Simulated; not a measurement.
# Zr2NbC2: what a guessed cell relaxes into

The task: take a trial cell of Zr2NbC2 to zero force and stress.

Program: an electronic-structure code. Level of theory: DFT PBE, scalar-relativistic, plane waves, PAW. These are calculated values, not measurements.

### 1 The starting structure

It takes space group P6/mmm (No. 191, hexagonal). Conventional cell: a = 4.609 Å, b = 4.609 Å, c = 6.432 Å, α = 90.00°, β = 90.00°, γ = 120.00°. Around Zr (site symmetry -6m2) lie 3 Zr at 2.66 Å and 3 Nb at 2.66 Å. Nb (site symmetry 6/mmm) is surrounded by 6 Zr at 2.66 Å. C (site symmetry -6m2) has 3 C at 2.66 Å in its first shell of neighbours.

Structure file:

```cif
data_structure
_symmetry_space_group_name_H-M 'P 1'
_symmetry_Int_Tables_number 1
_cell_length_a 4.6088
_cell_length_b 4.6088
_cell_length_c 6.4325
_cell_angle_alpha 90.000
_cell_angle_beta 90.000
_cell_angle_gamma 120.000
_cell_volume 118.33
loop_
_atom_site_label
_atom_site_type_symbol
_atom_site_fract_x
_atom_site_fract_y
_atom_site_fract_z
_atom_site_occupancy
Zr1 Zr 0.33333 0.66667 0.00000 1
Zr2 Zr 0.66667 0.33333 0.00000 1
Nb1 Nb 0.00000 0.00000 0.00000 1
C1 C 0.33333 0.66667 0.50000 1
C2 C 0.66667 0.33333 0.50000 1
```

Recipe of the guess: random cell by space group and Wyckoff sites (P6/mmm, No. 191). The dimensions are guesses.

### 2 The guess as it stands, on a coarse mesh

input.yaml reads:

```yaml
crystal:
  lattice:
    - [4.6088421, 0.0, 0.0]
    - [-2.30442105, 3.99137434, 0.0]
    - [0.0, 0.0, 6.43248697]
  atoms:
    - { symbol: Zr, position: [0.33333333, 0.66666667, 0.0] }
    - { symbol: Zr, position: [0.66666667, 0.33333333, 0.0] }
    - { symbol: Nb, position: [0.0, 0.0, 0.0] }
    - { symbol: C, position: [0.33333333, 0.66666667, 0.5] }
    - { symbol: C, position: [0.66666667, 0.33333333, 0.5] }
basis:
  ecutwfc: 420
kpoints:
  mp_grid: { grid: [6, 6, 4] }
hamiltonian:
  xc: pbe
scf:
  occupations: { method: gaussian, width: 0.1 }
  lower_state_search: "off"
output:
  forces: true
  stress: true
  eigenvalues: true
```

Launch:

```
$ dft run input.yaml --threads 1 --pin off --max-ram 2560MiB --backend cpu --events-out ev --progress --plain --runs-dir out
```

Standard output (excerpt; [...] marks lines left out):

```text
[...]
SCF converged after 7 iterations
Free energy (F): -13405.174304 eV
[...]
E sigma→0 (E₀):  -13405.161549 eV
Entropy (-TS):   -0.025509 eV (-5.102 meV/atom)
Fermi energy:    7.453954 eV
[...]
--- Forces (eV/Å), atoms counted from 1 ---
  atom   1  Zr     0.00000000    -0.00000000     0.00000000
  atom   2  Zr     0.00000000     0.00000000     0.00000000
  atom   3  Nb     0.00000000     0.00000000     0.00000000
  atom   4  C     -0.00000000     0.00000000     0.00000000
  atom   5  C      0.00000000    -0.00000000     0.00000000
[...]
--- Stress (GPa, compression-positive) ---
        7.821935       0.000000       0.000000
        0.000000       7.821935       0.000000
        0.000000       0.000000     -18.529639
  P = ⅓ Tr σ = -0.9619 GPa (-9.619 kbar)
--- Band table (eV; the first three rows and the last of 21) ---
  k-point 0: bands = ["-46.9444", "-41.0280", "-40.5018", "-23.3393", "-23.3393", "-23.1557", "-19.8778", "-19.8778", "-19.0535", "-18.6010", "-18.0927", "-18.0927", "-1.9831", "1.0282", "3.6881", "5.7276", "6.8056", "6.8056", "6.8775", "6.8775", "7.1201", "7.4604", "7.4604", "8.0153", [...]
[...]
```

It took 8.4 s on 1 thread of Intel Xeon at 2.50GHz (Skylake/Cascade Lake), shared host; peak memory 0.42 GiB.

The probe gives pressure -1.0 GPa, largest force 0.00 eV/Å, gap on this mesh none (metal). A cheap, loose relaxation comes first.

### 3 Coarse relaxation

Changes to input.yaml since step 2:

```diff
@@ -24 +24,6 @@
   eigenvalues: true
+relax:
+  adjacent_minimum: "off"
+  f_tol: 0.04
+  max_steps: 70
+  cell: { stress_tol: 0.4 }
```

Launch:

```
$ dft run input.yaml --threads 1 --pin off --max-ram 2560MiB --backend cpu --events-out ev --progress --plain --runs-dir out
```

Standard output:

```text
Warning: RAYON_NUM_THREADS=1 ignored (pool sized by the plan → 1); use --threads N
Engine: dft, x86_64-unknown-linux-gnu
Pseudopotentials: kind: paw
Pseudopotential: Zr, paw, valence charge 12, recommended cutoff 420 eV (normal), Zr.paw
Pseudopotential: Nb, paw, valence charge 13, recommended cutoff 420 eV (normal), Nb.paw
Pseudopotential: C, paw, valence charge 4, recommended cutoff 420 eV (normal), C.paw
Functional definition: PBE
  parameter kappa = 0.804
  parameter beta = 0.06672455060314922
  exchange = pbe_x(kappa = kappa, mu = beta*pi^2/3)
  correlation = pbe_c(beta = beta)
Crystal: 5 atoms, lattice volume = 118.330 Å³
Basis set: ecut = 420 eV, 2307 PW (Γ), exchange–correlation on 64×64×90 points (8 copies of the dense FFT grid, shifted against one another)
Bands: 28, of which v1, the nominal top of the filled ones, is band 23 counted from 1 (22 counted from 0)
Symmetry: 24 space group operations
Space group: P6/mmm (ITA 191), of the structure as read, at distance tolerance 4.9e-5 Å
k-points: 21 of 144
Non-local potential: Zr, projectors of the file, l = 0: 3, l = 1: 2, l = 2: 2, l = 3: 2
Non-local potential: Nb, projectors of the file, l = 0: 3, l = 1: 2, l = 2: 2, l = 3: 1
Non-local potential: C, projectors of the file, l = 0: 2, l = 1: 2, l = 2: 1
PAW form: soft (Blöchl's): semilocal exchange-correlation on the pseudo side does not see the compensation charge
PAW one-centre angular grid: Zr, 590 points (default); XC on 64 Gauss nodes
PAW one-centre angular grid: Nb, 590 points (default); XC on 64 Gauss nodes
PAW one-centre angular grid: C, 110 points (default); XC on 64 Gauss nodes
Initial density: superposition of atomic densities (neutral atoms: chi_scale 0, normalization atom), corrected by the library's trained network
Initial wavefunctions: pseudopotential atomic-orbital guess
Functional: x = pbe(κ = 0.804, μ = 0.2195149727645171), c = pbe(β = 0.06672455060314922)
SCF iter   1: F=—  HF=-13405.200547 eV  |F-HF|=—  |Δ(HF+E_count)|=         —  Δρ=1.45e-2  dr2=2.77e-1  ethr=1.77e-3  ⟨swp⟩=4.4  Hψ=2246  notcnv=0
preconditioner: auto → LDOS  [metal: Δε(μ)=0.020 eV  Ē_g=3.887 eV  σ=0.100 eV  W_gap=0.11  n_scr=22 (ndim 8)  ℏωp=15.6 eV  f_vac=0.058  D(μ)=4.80/eV (n_scr^D=34)  β→1.0]
SCF iter   2: F=—  HF=-13405.174363 eV  |F-HF|=—  |Δ(HF+E_count)|=   2.62e-2  Δρ=4.47e-3  dr2=3.00e-2  ethr=6.16e-4  ⟨swp⟩=2.0  Hψ=833  notcnv=0  defer=7
SCF iter   3: F=—  HF=-13405.175025 eV  |F-HF|=—  |Δ(HF+E_count)|=   6.62e-4  Δρ=1.94e-3  dr2=9.52e-3  ethr=6.68e-5  ⟨swp⟩=2.0  Hψ=752  notcnv=0  defer=8
SCF iter   4: F=—  HF=-13405.174235 eV  |F-HF|=—  |Δ(HF+E_count)|=   7.90e-4  Δρ=3.46e-4  dr2=2.27e-4  ethr=2.12e-5  ⟨swp⟩=2.0  Hψ=733  notcnv=0  defer=8
SCF iter   5: F=—  HF=-13405.174314 eV  |F-HF|=—  |Δ(HF+E_count)|=   7.97e-5  Δρ=1.17e-4  dr2=2.00e-5  ethr=5.05e-7  ⟨swp⟩=2.0  Hψ=780  notcnv=0  defer=8
SCF iter   6: F=—  HF=-13405.174304 eV  |F-HF|=—  |Δ(HF+E_count)|=   1.08e-5  Δρ=2.09e-5  dr2=6.35e-7  ethr=4.45e-8  ⟨swp⟩=2.0  Hψ=801  notcnv=0  defer=5
SCF iter   7: F=-13405.174304 eV  HF=-13405.174304 eV  |F-HF|=1.50e-8  |Δ(HF+E_count)|=   1.57e-7  Δρ=5.57e-6  dr2=4.49e-8  ethr=2.22e-10  ⟨swp⟩=7.6  Hψ=2582  notcnv=0
SCF 1 converged in 7 iterations: F = -13405.174304 eV  dr2 = 4.49e-8
relax step   1: F+E_penalty+E_count = -13405.17430369 eV  Δ(F+E_penalty+E_count) = +0.000e0 eV  max|allowed force component| = 3.715e-16 eV/Å  Δτ_max = 0.0000 Å  P = -0.962 GPa  Ω = 118.330 Å³  (7 SCF iters, dr2 threshold 1.00e-7 eV, accepted)
Crystal: 5 atoms, lattice volume = 116.120 Å³
Basis set: ecut = 420 eV, 2235 PW (Γ), exchange–correlation on 64×64×90 points (8 copies of the dense FFT grid, shifted against one another)
Initial density: handed on by an earlier stage of this run
Initial wavefunctions: those handed on with the density
iter 1 solved again at ethr=6.56e-4 eV; its pass at ethr=3.10e-3 eV (dr2=2.95e-1 eV) is discarded
SCF iter   1: F=—  HF=-13406.116952 eV  |F-HF|=—  |Δ(HF+E_count)|=         —  Δρ=1.01e-2  dr2=2.94e-1  ethr=6.56e-4  ⟨swp⟩=1.2  Hψ=3371  notcnv=0
preconditioner: auto → LDOS  [metal: Δε(μ)=0.020 eV  Ē_g=3.867 eV  σ=0.100 eV  W_gap=0.11  n_scr=22 (ndim 8)  ℏωp=15.8 eV  f_vac=0.041  D(μ)=6.08/eV (n_scr^D=52)  β→1.0]
SCF iter   2: F=—  HF=-13406.087517 eV  |F-HF|=—  |Δ(HF+E_count)|=   2.94e-2  Δρ=3.62e-3  dr2=1.86e-2  ethr=6.53e-4  ⟨swp⟩=1.8  Hψ=608  notcnv=0
SCF iter   3: F=—  HF=-13406.087576 eV  |F-HF|=—  |Δ(HF+E_count)|=   5.92e-5  Δρ=9.37e-4  dr2=2.98e-3  ethr=4.14e-5  ⟨swp⟩=1.7  Hψ=632  notcnv=0
SCF iter   4: F=—  HF=-13406.087349 eV  |F-HF|=—  |Δ(HF+E_count)|=   2.27e-4  Δρ=1.04e-4  dr2=1.47e-5  ethr=6.62e-6  ⟨swp⟩=1.7  Hψ=625  notcnv=0
SCF iter   5: F=—  HF=-13406.087361 eV  |F-HF|=—  |Δ(HF+E_count)|=   1.21e-5  Δρ=7.54e-5  dr2=1.34e-5  ethr=3.27e-8  ⟨swp⟩=2.2  Hψ=1082  notcnv=0
SCF iter   6: F=-13406.087360 eV  HF=-13406.087360 eV  |F-HF|=1.57e-7  |Δ(HF+E_count)|=   9.74e-7  Δρ=1.17e-5  dr2=1.59e-7  ethr=1.11e-9  ⟨swp⟩=4.3  Hψ=2504  notcnv=0
SCF 2 converged in 6 iterations: F = -13406.087360 eV  dr2 = 1.59e-7
relax step   2: F+E_penalty+E_count = -13406.08736042 eV  Δ(F+E_penalty+E_count) = -9.131e-1 eV  max|allowed force component| = 1.036e-15 eV/Å  Δτ_max = 0.0000 Å  P = -3.539 GPa  Ω = 116.120 Å³  energy of the carried Pulay correction = +1.143e-3 eV  (6 SCF iters, dr2 threshold 5.00e-7 eV, accepted)
Crystal: 5 atoms, lattice volume = 112.444 Å³
Basis set: ecut = 420 eV, 2173 PW (Γ), exchange–correlation on 64×64×90 points (8 copies of the dense FFT grid, shifted against one another)
iter 1 solved again at ethr=2.73e-4 eV; its pass at ethr=3.10e-3 eV (dr2=1.23e-1 eV) is discarded
SCF iter   1: F=—  HF=-13407.147240 eV  |F-HF|=—  |Δ(HF+E_count)|=         —  Δρ=9.91e-3  dr2=1.24e-1  ethr=2.73e-4  ⟨swp⟩=1.0  Hψ=3340  notcnv=0
preconditioner: auto → LDOS  [metal: Δε(μ)=0.036 eV  Ē_g=3.919 eV  σ=0.100 eV  W_gap=0.20  n_scr=22 (ndim 8)  ℏωp=16.0 eV  f_vac=0.034  D(μ)=5.63/eV (n_scr^D=52)  β→1.0]
SCF iter   2: F=—  HF=-13407.124267 eV  |F-HF|=—  |Δ(HF+E_count)|=   2.30e-2  Δρ=3.22e-3  dr2=6.92e-3  ethr=2.73e-4  ⟨swp⟩=2.1  Hψ=710  notcnv=0
SCF iter   3: F=—  HF=-13407.125454 eV  |F-HF|=—  |Δ(HF+E_count)|=   1.19e-3  Δρ=6.24e-4  dr2=9.24e-4  ethr=1.54e-5  ⟨swp⟩=2.0  Hψ=807  notcnv=0
SCF iter   4: F=—  HF=-13407.125498 eV  |F-HF|=—  |Δ(HF+E_count)|=   4.44e-5  Δρ=3.18e-4  dr2=2.07e-4  ethr=2.05e-6  ⟨swp⟩=2.6  Hψ=975  notcnv=0
SCF iter   5: F=—  HF=-13407.125496 eV  |F-HF|=—  |Δ(HF+E_count)|=   2.85e-6  Δρ=6.05e-5  dr2=5.21e-6  ethr=4.61e-7  ⟨swp⟩=2.0  Hψ=689  notcnv=0
SCF iter   6: F=—  HF=-13407.125495 eV  |F-HF|=—  |Δ(HF+E_count)|=   1.18e-7  Δρ=1.96e-5  dr2=6.95e-7  ethr=1.11e-9  ⟨swp⟩=6.4  Hψ=2636  notcnv=0
SCF iter   7: F=-13407.125495 eV  HF=-13407.125495 eV  |F-HF|=2.29e-9  |Δ(HF+E_count)|=   3.32e-8  Δρ=2.73e-6  dr2=9.29e-9  ethr=1.11e-9  ⟨swp⟩=4.1  Hψ=1794  notcnv=0
SCF 3 converged in 7 iterations: F = -13407.125495 eV  dr2 = 9.29e-9
relax step   3: F+E_penalty+E_count = -13407.12549541 eV  Δ(F+E_penalty+E_count) = -1.038e0 eV  max|allowed force component| = 5.926e-16 eV/Å  Δτ_max = 0.0000 Å  P = -5.184 GPa  Ω = 112.444 Å³  energy of the carried Pulay correction = +3.113e-3 eV  (7 SCF iters, dr2 threshold 5.00e-7 eV, accepted)
[... 12 lines left out ...]
relax step   4: F+E_penalty+E_count = -13408.29174753 eV  Δ(F+E_penalty+E_count) = -1.166e0 eV  max|allowed force component| = 5.033e-16 eV/Å  Δτ_max = 0.0000 Å  P = -5.901 GPa  Ω = 108.079 Å³  energy of the carried Pulay correction = +5.542e-3 eV  (7 SCF iters, dr2 threshold 5.00e-7 eV, accepted)
[... 12 lines left out ...]
relax step   5: F+E_penalty+E_count = -13409.53486109 eV  Δ(F+E_penalty+E_count) = -1.243e0 eV  max|allowed force component| = 2.961e-16 eV/Å  Δτ_max = 0.0000 Å  P = -5.468 GPa  Ω = 103.484 Å³  energy of the carried Pulay correction = +8.205e-3 eV  (6 SCF iters, dr2 threshold 5.00e-7 eV, accepted)
[... 13 lines left out ...]
relax step   6: F+E_penalty+E_count = -13410.67519559 eV  Δ(F+E_penalty+E_count) = -1.140e0 eV  max|allowed force component| = 3.257e-16 eV/Å  Δτ_max = 0.0000 Å  P = -2.938 GPa  Ω = 98.753 Å³  energy of the carried Pulay correction = +1.107e-2 eV  (7 SCF iters, dr2 threshold 5.00e-7 eV, accepted)
[... 11 lines left out ...]
relax step   7: F+E_penalty+E_count = -13411.57126401 eV  Δ(F+E_penalty+E_count) = -8.961e-1 eV  max|allowed force component| = 3.701e-17 eV/Å  Δτ_max = 0.0000 Å  P = +1.753 GPa  Ω = 94.944 Å³  energy of the carried Pulay correction = +1.346e-2 eV  (7 SCF iters, dr2 threshold 5.00e-7 eV, accepted)
[... 12 lines left out ...]
relax step   8: F+E_penalty+E_count = -13411.86665346 eV  Δ(F+E_penalty+E_count) = -2.954e-1 eV  max|allowed force component| = 9.067e-17 eV/Å  Δτ_max = 0.0000 Å  P = +0.962 GPa  Ω = 99.085 Å³  energy of the carried Pulay correction = +1.081e-2 eV  (8 SCF iters, dr2 threshold 5.00e-7 eV, accepted)
[... 11 lines left out ...]
relax step   9: F+E_penalty+E_count = -13411.87067269 eV  Δ(F+E_penalty+E_count) = -4.019e-3 eV  max|allowed force component| = 7.448e-17 eV/Å  Δτ_max = 0.0000 Å  P = -0.055 GPa  Ω = 99.895 Å³  energy of the carried Pulay correction = +1.031e-2 eV  (6 SCF iters, dr2 threshold 5.00e-7 eV, accepted)
Basis set: ecut = 420 eV, 1953 PW (Γ), exchange–correlation on 72×72×60 points (8 copies of the dense FFT grid, shifted against one another)
Initial wavefunctions: pseudopotential atomic-orbital guess (no wavefunctions were taken with the density)
iter 1 solved again at ethr=2.94e-7 eV; its pass at ethr=3.10e-3 eV (dr2=1.32e-4 eV) is discarded
SCF iter   1: F=—  HF=-13411.890268 eV  |F-HF|=—  |Δ(HF+E_count)|=         —  Δρ=5.70e-4  dr2=1.22e-4  ethr=2.94e-7  ⟨swp⟩=3.3  Hψ=3868  notcnv=0
preconditioner: auto → Kerker (q_TF=auto, 2.389 Å⁻¹)  [metal: Δε(μ)=0.007 eV  Ē_g=3.922 eV  σ=0.100 eV  W_gap=0.04  n_scr=20 (ndim 8)  ℏωp=17.0 eV  f_vac=0.000  D(μ)=4.83/eV (n_scr^D=46)]
SCF iter   2: F=—  HF=-13411.890464 eV  |F-HF|=—  |Δ(HF+E_count)|=   1.96e-4  Δρ=2.91e-4  dr2=1.91e-5  ethr=2.72e-7  ⟨swp⟩=2.0  Hψ=786  notcnv=0
SCF iter   3: F=—  HF=-13411.890634 eV  |F-HF|=—  |Δ(HF+E_count)|=   1.70e-4  Δρ=4.61e-5  dr2=4.26e-7  ethr=4.23e-8  ⟨swp⟩=2.0  Hψ=803  notcnv=0
SCF iter   4: F=—  HF=-13411.890637 eV  |F-HF|=—  |Δ(HF+E_count)|=   2.76e-6  Δρ=4.70e-6  dr2=1.56e-8  ethr=9.46e-10  ⟨swp⟩=2.0  Hψ=803  notcnv=0
iter 5 did not close the SCF: its close was put off for the readings that it lacked (scf_convergence_deferred on its scf_iter line)
SCF iter   5: F=-13411.890637 eV  HF=-13411.890637 eV  |F-HF|=1.89e-10  |Δ(HF+E_count)|=   1.07e-8  Δρ=7.21e-7  dr2=4.55e-10  ethr=3.47e-11  ⟨swp⟩=2.0  Hψ=802  notcnv=0
SCF iter   6: F=-13411.890637 eV  HF=-13411.890637 eV  |F-HF|=3.64e-12  |Δ(HF+E_count)|=  2.58e-10  Δρ=1.23e-7  dr2=1.31e-11  ethr=1.01e-12  ⟨swp⟩=2.0  Hψ=1869  notcnv=0
SCF 10 converged in 6 iterations: F = -13411.890637 eV  dr2 = 1.31e-11
relax step  10: F+E_penalty+E_count = -13411.89063721 eV  Δ(F+E_penalty+E_count) = -1.996e-2 eV  max|allowed force component| = 7.170e-17 eV/Å  Δτ_max = 0.0000 Å  P = +0.145 GPa  Ω = 99.895 Å³  stress off target by 2.94e-1 GPa  SCF on the basis re-selected at this cell (its energy is not comparable with the rows above)  (6 SCF iters)
basis re-selected at this cell: Δ(F+E_penalty+E_count) = -1.996e-2 eV, ΔP = +0.200 GPa vs the last step (what re-selecting the basis moved, of the pressure what is left beyond the Pulay correction that the steps carried, after the strain that the cell walked since its last selection, with what the two solves' SCF thresholds leave and, on support functions, any second-order correction that the steps lacked; it is no measure of the basis error at this ecutwfc). The dense FFT grid was sized anew with the basis: this SCF ran on 36×36×30 points, the steps before it on 32×32×45, so part of this shift can come from that change (see relax.cell in the input reference). This SCF's stress stands 2.94e-1 GPa from its target on what of the cell is left free (relax.cell.stress_tol is 4.00e-1 GPa) and its largest allowed force component is 7.17e-17 eV/Å (relax.f_tol is 4.00e-2 eV/Å): within both
SCF converged after 6 iterations
Free energy (F): -13411.890637 eV
Harris-Foulkes:  -13411.890637 eV  (|F-HF|=3.64e-12)
Internal energy: -13411.866494 eV  (E = F + TS)
E sigma→0 (E₀):  -13411.878566 eV
Entropy (-TS):   -0.024143 eV (-4.829 meV/atom)
Fermi energy:    9.990904 eV
--- Per-component energies (eV) ---
  E_band       = -419.812125
  E_kinetic    = 1218.490056
  E_local      = -2882.903918  (includes V_loc(G=0)·N_el)
  E_nonlocal   = 340.164142
  E_hartree    = 943.431269
  E_xc         = -587.186379
  E_vxc        = -703.365183  (∫ρ·V_xc dr)
  E_paw        = -9177.945893  (= ΣΔE_a)
  E_vpaw       = -279.059830  (= ΣTr[D̂ρ^β])
  E_aug_tail   = 0.000058  (compensation charges beyond the density's cutoff)
  E_ewald      = -3265.915830
  E_smearing   = -0.024143  (= −TS)
  E_closure    = 0.000000  (closes the sum)
  Σ components = -13411.890637   (vs F -13411.890637, Δ=0.00e0)
--- Forces (eV/Å), atoms counted from 1 ---
  atom   1  Zr     0.00000000     0.00000000     0.00000000
  atom   2  Zr     0.00000000    -0.00000000     0.00000000
  atom   3  Nb    -0.00000000     0.00000000     0.00000000
  atom   4  C      0.00000000    -0.00000000     0.00000000
  atom   5  C     -0.00000000     0.00000000     0.00000000
  max |Σ_I F_I| component: 1.39e-17 eV/Å
--- Stress (GPa, compression-positive) ---
        0.293618       0.000000       0.000000
        0.000000       0.293618       0.000000
        0.000000       0.000000      -0.153262
  P = ⅓ Tr σ = 0.1447 GPa (1.447 kbar)
--- Band table (eV; the first three rows and the last of 21) ---
  k-point 0: bands = ["-45.1972", "-38.2108", "-38.0358", "-21.4639", "-21.2013", "-21.2013", "-16.7023", "-16.7023", "-16.2478", "-16.0676", "-15.9931", "-15.9931", "-0.1094", "1.6609", "6.4096", "8.3505", "8.3505", "9.5703", "9.5703", "9.8131", "9.9004", "9.9400", "9.9400", "10.5581", "10.5581", "10.8205", "10.8205", "11.2050"]
  k-point 1: bands = ["-45.1971", "-38.2105", "-38.0356", "-21.4678", "-21.2009", "-21.2009", "-16.7002", "-16.7002", "-16.2723", "-16.0850", "-15.9917", "-15.9917", "0.4654", "2.2409", "6.3792", "7.7944", "7.7944", "8.1219", "8.8861", "8.8861", "9.2463", "9.9807", "9.9807", "10.3263", "10.3263", "10.4479", "11.3137", "11.3137"]
  k-point 2: bands = ["-45.1970", "-38.2102", "-38.0354", "-21.4717", "-21.2006", "-21.2006", "-16.6981", "-16.6981", "-16.2965", "-16.1023", "-15.9903", "-15.9903", "1.2554", "3.0697", "5.8796", "7.0293", "7.3716", "7.3716", "7.5037", "8.5022", "8.5022", "9.8885", "9.8885", "10.4553", "10.4553", "11.3553", "11.3553", "11.5343"]
  k-point 20: bands = ["-45.1963", "-38.1249", "-38.1249", "-21.4704", "-21.1938", "-21.1938", "-16.7856", "-16.3334", "-16.3334", "-16.2015", "-16.2015", "-15.9265", "2.0077", "2.0077", "6.4729", "6.9511", "6.9511", "7.8236", "7.9006", "7.9006", "8.0704", "8.0704", "10.7337", "11.2203", "11.2203", "11.3366", "11.4971", "11.4971"]
--- Relaxed structure (9 steps of the walk, 9 accepted, 1 SCFs on fresh bases) ---
  F+E_penalty+E_count = -13411.89063721 eV   max|allowed force component| = 7.170e-17 eV/Å   (the final SCF, on the basis selected at the relaxed cell)
  cell:  # Å, volume = 99.8947 Å³
    - [5.135942503508571, 7.471858130519179e-34, 0.0]
    - [-2.5679712517542854, 4.447856680414671, 0.0]
    - [0.0, 0.0, 4.372920194164481]
  atoms:
    - { symbol: Zr, position: [0.3333333333333333, 0.6666666666666666, 0.0] }
    - { symbol: Zr, position: [0.6666666666666666, 0.3333333333333333, 0.0] }
    - { symbol: Nb, position: [6.863945543788171e-35, -2.412615029532592e-35, 0.0] }
    - { symbol: C, position: [0.3333333333333333, 0.6666666666666666, 0.5] }
    - { symbol: C, position: [0.6666666666666666, 0.3333333333333333, 0.5] }
```

It took 1.8 min on 1 thread of Intel Xeon at 2.50GHz (Skylake/Cascade Lake), shared host; peak memory 0.45 GiB.

Relaxation path:

| step | energy from step 1 (eV/cell) | largest force component (eV/Å) | pressure (GPa) | volume (Å³) |
| --- | --- | --- | --- | --- |
| 1 | 0.0000 | 0.0000 | -0.96 | 118.33 |
| 2 | -0.9131 | 0.0000 | -3.54 | 116.12 |
| 3 | -1.9512 | 0.0000 | -5.18 | 112.44 |
| 4 | -3.1174 | 0.0000 | -5.90 | 108.08 |
| 5 | -4.3606 | 0.0000 | -5.47 | 103.48 |
| 6 | -5.5009 | 0.0000 | -2.94 | 98.75 |
| 7 | -6.3970 | 0.0000 | 1.75 | 94.94 |
| 8 | -6.6923 | 0.0000 | 0.96 | 99.08 |
| 9 | -6.6964 | 0.0000 | -0.06 | 99.89 |
| 10 | -6.7163 | 0.0000 | 0.14 | 99.89 |

Step 1 is the start. Step 10 repeats the geometry before it on a plane-wave basis chosen anew for that cell, so its energy need not be comparable with the rows above.

|  | before | after | change |
| --- | --- | --- | --- |
| a (Å) | 4.609 | 5.136 | +11.4 % |
| b (Å) | 4.609 | 5.136 | +11.4 % |
| c (Å) | 6.432 | 4.373 | -32.0 % |
| volume (Å³/atom) | 23.67 | 19.98 | -15.6 % |
| shortest distance (Å) | 2.661 | 2.186 | -17.8 % |
| space group (0.01 Å) | P6/mmm | P6/mmm | same |

Forces and stress were held to the start's 24 operations: a distortion of lower symmetry was not tested.

(Part 1 of 2 ends here.)
